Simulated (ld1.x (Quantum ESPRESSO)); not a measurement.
# A PAW potential for cadmium, from input to tests, part 2 of 2

Do these settings give a usable potential? It is generated, then checked for transferability, scattering, ghosts and hardness.

ld1.x (Quantum ESPRESSO) 7.5; PBE, scalar-relativistic. Earlier steps stand in the parts before.

### Step 3. Configuration tests

The input, Cd.test.in:

```
 &input
   title='Cd', zed=48., rel=1, dft='PBE', iswitch=2,
   config='[Kr] 4d10 5s1 5p0'
 /
 &test
   file_pseudo='Cd.UPF', nconf=8,
   configts(1)='4s2 4p6 4d10 5s1 5p0',
   configts(2)='4s2 4p6 4d10 5s2 5p0',
   configts(3)='4s2 4p6 4d10 5s0 5p0',
   configts(4)='4s2 4p6 4d9 5s0 5p0',
   configts(5)='4s2 4p6 4d10 5s0 5p2',
   configts(6)='4s2 4p6 4d9 5s2 5p1',
   configts(7)='4s2 4p6 4d9 5s2 5p0',
   configts(8)='4s2 4p6 4d10 5s1 5p1'
 /
```

On the command line:

```
ld1.x < Cd.test.in > Cd.test.out
```

Cd.test.out, the pseudopotential blocks:

```text
     ---------------------- Testing the pseudopotential ----------------------

     Cd
     scalar relativistic calculation

     atomic number is 48.00   valence charge is 20.00
     dft =SLA  PW   PBX  PBC   lsd =0 sic =0 latt =0  beta=0.20 tr2=1.0E-14
     mesh =1239 r(mesh) =  99.86297 xmin = -7.00 dx = 0.01250

     n l     nl             e AE (Ry)        e PS (Ry)    De AE-PS (Ry)
     1 0     4S   1( 2.00)       -8.43427       -8.43423       -0.00004
     2 1     4P   1( 6.00)       -5.57265       -5.57261       -0.00004
     3 2     4D   1(10.00)       -1.50745       -1.50744       -0.00002
     2 0     5S   1( 1.00)       -0.95974       -0.95973       -0.00001
     3 1     5P   1( 0.00)       -0.54202       -0.54201       -0.00001

     eps = 1.4E-16  iter =  6

     Etot =  -11188.632128 Ry,   -5594.316064 Ha, -152229.095197 eV
     Etotps =  -605.428369 Ry,    -302.714185 Ha,   -8237.272598 eV

     Ekin =     443.871095 Ry,     221.935548 Ha,    6039.173909 eV
     Encl =   -1019.765899 Ry,    -509.882950 Ha,  -13874.621884 eV
     Ehrt =     278.654374 Ry,     139.327187 Ha,    3791.285898 eV
     Ecxc =    -308.187939 Ry,    -154.093969 Ha,   -4193.110521 eV

     ---------------------- End of pseudopotential test ----------------------

     ---------------------- Testing the pseudopotential ----------------------

     Cd
     scalar relativistic calculation

     atomic number is 48.00   valence charge is 20.00
     dft =SLA  PW   PBX  PBC   lsd =0 sic =0 latt =0  beta=0.20 tr2=1.0E-14
     mesh =1239 r(mesh) =  99.86297 xmin = -7.00 dx = 0.01250

     n l     nl             e AE (Ry)        e PS (Ry)    De AE-PS (Ry)
     1 0     4S   1( 2.00)       -7.78479       -7.78477       -0.00002
     2 1     4P   1( 6.00)       -4.92199       -4.92160       -0.00039
     3 2     4D   1(10.00)       -0.86235       -0.86229       -0.00007
     2 0     5S   1( 2.00)       -0.41595       -0.41596        0.00001
     3 1     5P   1( 0.00)       -0.08698       -0.08697       -0.00002

     eps = 6.9E-15  iter = 12

     Etot =  -11189.313619 Ry,   -5594.656809 Ha, -152238.367353 eV
     Etotps =  -606.109990 Ry,    -303.054995 Ha,   -8246.546517 eV
     dEtot_ae =      -0.681491 Ry
     dEtot_ps =      -0.681620 Ry,   Delta E=       0.000129 Ry

     Ekin =     444.487116 Ry,     222.243558 Ha,    6047.555300 eV
     Encl =   -1033.243905 Ry,    -516.621952 Ha,  -14057.999487 eV
     Ehrt =     291.248839 Ry,     145.624420 Ha,    3962.642327 eV
     Ecxc =    -308.602040 Ry,    -154.301020 Ha,   -4198.744657 eV

     ---------------------- End of pseudopotential test ----------------------

     ---------------------- Testing the pseudopotential ----------------------

     Cd
     scalar relativistic calculation

     atomic number is 48.00   valence charge is 20.00
     dft =SLA  PW   PBX  PBC   lsd =0 sic =0 latt =0  beta=0.20 tr2=1.0E-14
     mesh =1239 r(mesh) =  99.86297 xmin = -7.00 dx = 0.01250

     n l     nl             e AE (Ry)        e PS (Ry)    De AE-PS (Ry)
     1 0     4S   1( 2.00)       -9.17447       -9.17443       -0.00004
     2 1     4P   1( 6.00)       -6.31349       -6.31398        0.00048
     3 2     4D   1(10.00)       -2.23756       -2.23759        0.00003
     2 0     5S   1( 0.00)       -1.56658       -1.56651       -0.00007
     3 1     5P   1( 0.00)       -1.07267       -1.07259       -0.00008

     eps = 6.0E-15  iter =  9

     Etot =  -11187.373385 Ry,   -5593.686692 Ha, -152211.969123 eV
     Etotps =  -604.169449 Ry,    -302.084724 Ha,   -8220.144111 eV
     dEtot_ae =       1.258743 Ry
     dEtot_ps =       1.258921 Ry,   Delta E=      -0.000177 Ry

     Ekin =     442.651421 Ry,     221.325710 Ha,    6022.579390 eV
     Encl =   -1004.080246 Ry,    -502.040123 Ha,  -13661.207693 eV
     Ehrt =     264.991418 Ry,     132.495709 Ha,    3605.391910 eV
     Ecxc =    -307.732041 Ry,    -153.866021 Ha,   -4186.907717 eV

     ---------------------- End of pseudopotential test ----------------------

     ---------------------- Testing the pseudopotential ----------------------

     Cd
     scalar relativistic calculation

     atomic number is 48.00   valence charge is 20.00
     dft =SLA  PW   PBX  PBC   lsd =0 sic =0 latt =0  beta=0.20 tr2=1.0E-14
     mesh =1239 r(mesh) =  99.86297 xmin = -7.00 dx = 0.01250

     n l     nl             e AE (Ry)        e PS (Ry)    De AE-PS (Ry)
     1 0     4S   1( 2.00)      -10.39555      -10.39591        0.00036
     2 1     4P   1( 6.00)       -7.51668       -7.51626       -0.00042
     3 2     4D   1( 9.00)       -3.36791       -3.36791        0.00000
     2 0     5S   1( 0.00)       -2.37125       -2.37139        0.00014
     3 1     5P   1( 0.00)       -1.77919       -1.77824       -0.00094

     eps = 9.7E-15  iter = 15

     Etot =  -11184.579779 Ry,   -5592.289889 Ha, -152173.960183 eV
     Etotps =  -601.375473 Ry,    -300.687736 Ha,   -8182.130135 eV
     dEtot_ae =       4.052349 Ry
     dEtot_ps =       4.052896 Ry,   Delta E=      -0.000547 Ry

     Ekin =     439.407870 Ry,     219.703935 Ha,    5978.448629 eV
     Encl =    -978.514261 Ry,    -489.257130 Ha,  -13313.364751 eV
     Ehrt =     244.231839 Ry,     122.115919 Ha,    3322.943449 eV
     Ecxc =    -306.500920 Ry,    -153.250460 Ha,   -4170.157463 eV

     ---------------------- End of pseudopotential test ----------------------

     ---------------------- Testing the pseudopotential ----------------------

     Cd
     scalar relativistic calculation

     atomic number is 48.00   valence charge is 20.00
     dft =SLA  PW   PBX  PBC   lsd =0 sic =0 latt =0  beta=0.20 tr2=1.0E-14
     mesh =1239 r(mesh) =  99.86297 xmin = -7.00 dx = 0.01250

     n l     nl             e AE (Ry)        e PS (Ry)    De AE-PS (Ry)
     1 0     4S   1( 2.00)       -8.05360       -8.05354       -0.00006
     2 1     4P   1( 6.00)       -5.19170       -5.19198        0.00028
     3 2     4D   1(10.00)       -1.12300       -1.12299       -0.00001
     2 0     5S   1( 0.00)       -0.58278       -0.58274       -0.00004
     3 1     5P   1( 2.00)       -0.20444       -0.20443       -0.00001

     eps = 2.6E-15  iter = 12

     Etot =  -11188.602876 Ry,   -5594.301438 Ha, -152228.697212 eV
     Etotps =  -605.399154 Ry,    -302.699577 Ha,   -8236.875110 eV
     dEtot_ae =       0.029251 Ry
     dEtot_ps =       0.029215 Ry,   Delta E=       0.000037 Ry

     Ekin =     443.842757 Ry,     221.921378 Ha,    6038.788343 eV
     Encl =   -1027.000576 Ry,    -513.500288 Ha,  -13973.054669 eV
     Ehrt =     286.111996 Ry,     143.055998 Ha,    3892.752015 eV
     Ecxc =    -308.353331 Ry,    -154.176666 Ha,   -4195.360799 eV

     ---------------------- End of pseudopotential test ----------------------

     ---------------------- Testing the pseudopotential ----------------------

     Cd
     scalar relativistic calculation

     atomic number is 48.00   valence charge is 20.00
     dft =SLA  PW   PBX  PBC   lsd =0 sic =0 latt =0  beta=0.20 tr2=1.0E-14
     mesh =1239 r(mesh) =  99.86297 xmin = -7.00 dx = 0.01250

     n l     nl             e AE (Ry)        e PS (Ry)    De AE-PS (Ry)
     1 0     4S   1( 2.00)       -8.26695       -8.26701        0.00006
     2 1     4P   1( 6.00)       -5.38927       -5.38717       -0.00210
     3 2     4D   1( 9.00)       -1.26867       -1.26839       -0.00028
     2 0     5S   1( 2.00)       -0.58792       -0.58805        0.00013
     3 1     5P   1( 1.00)       -0.18563       -0.18560       -0.00003

     eps = 6.2E-15  iter = 14

     Etot =  -11188.384156 Ry,   -5594.192078 Ha, -152225.721371 eV
     Etotps =  -605.180644 Ry,    -302.590322 Ha,   -8233.902122 eV
     dEtot_ae =       0.247972 Ry
     dEtot_ps =       0.247725 Ry,   Delta E=       0.000246 Ry

     Ekin =     443.299626 Ry,     221.649813 Ha,    6031.398668 eV
     Encl =   -1023.593937 Ry,    -511.796969 Ha,  -13926.704995 eV
     Ehrt =     283.022172 Ry,     141.511086 Ha,    3850.712822 eV
     Ecxc =    -307.908504 Ry,    -153.954252 Ha,   -4189.308617 eV

     ---------------------- End of pseudopotential test ----------------------

     ---------------------- Testing the pseudopotential ----------------------

     Cd
     scalar relativistic calculation

     atomic number is 48.00   valence charge is 20.00
     dft =SLA  PW   PBX  PBC   lsd =0 sic =0 latt =0  beta=0.20 tr2=1.0E-14
     mesh =1239 r(mesh) =  99.86297 xmin = -7.00 dx = 0.01250

     n l     nl             e AE (Ry)        e PS (Ry)    De AE-PS (Ry)
     1 0     4S   1( 2.00)       -8.80570       -8.80546       -0.00024
     2 1     4P   1( 6.00)       -5.92836       -5.92576       -0.00260
     3 2     4D   1( 9.00)       -1.80616       -1.80564       -0.00052
     2 0     5S   1( 2.00)       -1.07221       -1.07229        0.00008
     3 1     5P   1( 0.00)       -0.61331       -0.61314       -0.00017

     eps = 8.8E-15  iter = 12

     Etot =  -11187.992505 Ry,   -5593.996252 Ha, -152220.392685 eV
     Etotps =  -604.788981 Ry,    -302.394491 Ha,   -8228.573285 eV
     dEtot_ae =       0.639623 Ry
     dEtot_ps =       0.639388 Ry,   Delta E=       0.000235 Ry

     Ekin =     442.943470 Ry,     221.471735 Ha,    6026.552920 eV
     Encl =   -1012.759317 Ry,    -506.379658 Ha,  -13779.292468 eV
     Ehrt =     272.602069 Ry,     136.301034 Ha,    3708.940095 eV
     Ecxc =    -307.575204 Ry,    -153.787602 Ha,   -4184.773832 eV

     ---------------------- End of pseudopotential test ----------------------

     ---------------------- Testing the pseudopotential ----------------------

     Cd
     scalar relativistic calculation

     atomic number is 48.00   valence charge is 20.00
     dft =SLA  PW   PBX  PBC   lsd =0 sic =0 latt =0  beta=0.20 tr2=1.0E-14
     mesh =1239 r(mesh) =  99.86297 xmin = -7.00 dx = 0.01250

     n l     nl             e AE (Ry)        e PS (Ry)    De AE-PS (Ry)
     1 0     4S   1( 2.00)       -7.93034       -7.93027       -0.00007
     2 1     4P   1( 6.00)       -5.06808       -5.06802       -0.00006
     3 2     4D   1(10.00)       -1.00419       -1.00414       -0.00005
     2 0     5S   1( 1.00)       -0.50918       -0.50917       -0.00002
     3 1     5P   1( 1.00)       -0.15257       -0.15256       -0.00001

     eps = 7.7E-16  iter =  8

     Etot =  -11188.970706 Ry,   -5594.485353 Ha, -152233.701793 eV
     Etotps =  -605.767010 Ry,    -302.883505 Ha,   -8241.880036 eV
     dEtot_ae =      -0.338579 Ry
     dEtot_ps =      -0.338640 Ry,   Delta E=       0.000062 Ry

     Ekin =     444.182174 Ry,     222.091087 Ha,    6043.406357 eV
     Encl =   -1029.927508 Ry,    -514.963754 Ha,  -14012.877617 eV
     Ehrt =     288.440941 Ry,     144.220471 Ha,    3924.438930 eV
     Ecxc =    -308.462617 Ry,    -154.231308 Ha,   -4196.847706 eV

     ---------------------- End of pseudopotential test ----------------------
```

Energies count from the reference configuration 4s2 4p6 4d10 5s1 5p0; the error is all-electron less pseudo.

| valence configuration | charge | ΔE all-electron (eV) | error AE − PS (meV) |
| --- | --- | --- | --- |
| 4s2 4p6 4d10 5s2 5p0 | 0 | -9.272 | +1.8 |
| 4s2 4p6 4d10 5s0 5p0 | +2 | 17.126 | -2.4 |
| 4s2 4p6 4d9 5s0 5p0 | +3 | 55.135 | -7.4 |
| 4s2 4p6 4d10 5s0 5p2 | 0 | 0.398 | +0.5 |
| 4s2 4p6 4d9 5s2 5p1 | 0 | 3.374 | +3.3 |
| 4s2 4p6 4d9 5s2 5p0 | +1 | 8.703 | +3.2 |
| 4s2 4p6 4d10 5s1 5p1 | 0 | -4.607 | +0.8 |

### Step 4. Scattering by logarithmic derivatives

Taken from the files of the generation run. The phase is arctan(r·u′/u) with u = r·R, unwrapped, with energies in Ry. A pole is an energy at which the radial function vanishes at the test radius. The pseudo phase is shifted by a multiple of π to meet the all-electron one at the reference energy. Levels narrower than the energy grid can be missing from the poles. The last column is the largest difference on the grid between −1 and +1 Ry.

| channel | radius (bohr) | reference (Ry) | poles AE | poles PS | window around the reference with phases within 0.05 rad (Ry) | largest difference near zero (rad) |
| --- | --- | --- | --- | --- | --- | --- |
| s | 2.14 | -0.96 | -8.39, 3.25 | -8.39, 3.24 | the whole range | 0.000 |
| p | 2.14 | -0.54 | -5.47, 4.98 | -5.47 | the whole range | 0.016 |
| d | 2.14 | -1.51 | -1.04 | -1.04 | the whole range | 0.000 |

Phases (rad) along the scan:

```
E (Ry)    p AE    p PS    s AE    s PS
-10.00   1.407   1.408   1.398   1.398
 -9.52   1.402   1.403   1.389   1.389
 -9.04   1.395   1.397   1.371   1.371
 -8.56   1.388   1.390   1.228   1.228
 -8.08   1.380   1.381  -1.721  -1.721
 -7.60   1.370   1.371  -1.749  -1.749
 -7.12   1.356   1.357  -1.764  -1.764
 -6.64   1.334   1.335  -1.776  -1.776
 -6.16   1.283   1.285  -1.790  -1.790
 -5.68   0.154   0.161  -1.804  -1.804
 -5.20  -1.702  -1.701  -1.821  -1.821
 -4.72  -1.762  -1.760  -1.841  -1.841
 -4.24  -1.792  -1.791  -1.865  -1.865
 -3.76  -1.818  -1.817  -1.897  -1.897
 -3.28  -1.845  -1.844  -1.938  -1.938
 -2.80  -1.877  -1.876  -1.997  -1.997
 -2.32  -1.917  -1.915  -2.084  -2.084
 -1.84  -1.970  -1.968  -2.230  -2.230
 -1.36  -2.045  -2.045  -2.502  -2.502
 -0.88  -2.163  -2.163  -3.031  -3.031
 -0.40  -2.365  -2.365  -3.712  -3.712
  0.08  -2.748  -2.746  -4.144  -4.144
  0.56  -3.370  -3.359  -4.364  -4.364
  1.04  -3.923  -3.906  -4.487  -4.487
  1.52  -4.229  -4.213  -4.565  -4.566
  2.00  -4.396  -4.380  -4.620  -4.621
  2.48  -4.496  -4.481  -4.661  -4.662
  2.96  -4.564  -4.548  -4.695  -4.696
  3.44  -4.613  -4.596  -4.723  -4.724
  3.92  -4.650  -4.633  -4.748  -4.750
  4.40  -4.681  -4.662  -4.772  -4.774
  4.88  -4.707  -4.686  -4.795  -4.798
```

### Step 5. Plane-wave convergence, by spherical Bessel functions

This step uses the generator's waves and projectors in a separate script. Basis: spherical Bessel functions vanishing at 20 bohr, q² up to the cutoff; potential fixed at the reference.

All-electron valence levels (Ry): 4s -8.4343, 5s -0.9597, 4p -5.5727, 5p -0.5420, 4d -1.5074. The lowest levels of each channel (Ry) by cutoff; the last column sums, over occupied levels, occupation times the distance from the level at 400 Ry. A positive value at high cutoff is not a bound level.

```
cutoff (Ry)     s #1     s #2     p #1     p #2     d #1     f #1  Σ f·Δε (mRy)
          8  -7.9204  -0.7950  -4.2499  -0.5092  -0.4728  -0.0529       19475.6
         12  -8.2883  -0.8588  -5.3761  -0.5389  -0.8246  -0.0529        8400.5
         18  -8.4150  -0.9031  -5.5656  -0.5419  -1.2354  -0.0529        2858.0
         25  -8.4321  -0.9284  -5.5720  -0.5420  -1.4077  -0.0529        1037.4
         35  -8.4335  -0.9543  -5.5725  -0.5420  -1.4940  -0.0529         142.8
         45  -8.4341  -0.9593  -5.5726  -0.5420  -1.5061  -0.0529          15.0
         50  -8.4342  -0.9595  -5.5726  -0.5420  -1.5067  -0.0529           8.8
         55  -8.4342  -0.9595  -5.5726  -0.5420  -1.5067  -0.0529           8.6
         70  -8.4342  -0.9597  -5.5726  -0.5420  -1.5072  -0.0529           2.6
         90  -8.4343  -0.9597  -5.5727  -0.5420  -1.5074  -0.0529           0.9
        110  -8.4343  -0.9597  -5.5727  -0.5420  -1.5074  -0.0529           0.4
        400  -8.4343  -0.9598  -5.5727  -0.5420  -1.5075  -0.0529           0.0
```

The sum stays within 10 mRy from 50 Ry and within 1 mRy from 90 Ry. The sum leaves out empty levels, which can need more. Ghost test: no level below the all-electron spectrum of its channel (s, p, d, f tested).

### Step 6. Outcome

This closing draws on all 2 parts.

```
                                                quantity                              value
               cutoffs for 10 and 1 mRy, occupied levels                    50 Ry and 90 Ry
                                            bound ghosts                         none found
                            largest test error (AE − PS)  -7.4 meV, for 4s2 4p6 4d9 5s0 5p0
largest phase difference near zero energy, channels read                          0.016 rad
         lowest eigenvalue of the overlap (Bessel basis)                          0.081 (s)
```

**Reading.** The worst unpolarised test, 4s2 4p6 4d9 5s0 5p0, is off by 7.4 meV on 55.1 eV; by total energies transferability rates as good. The potential is of middling hardness: the looser tolerance needs 50 Ry. No bound ghost shows below the valence levels. Near zero energy the phases of the channels with partial waves agree within 0.016 rad. These are tests on the free atom; a crystal test is still owed.

Timing: the run behind this took 2.6 s (wall time) on one thread of Arm Neoverse N1. The machine was shared with other jobs.
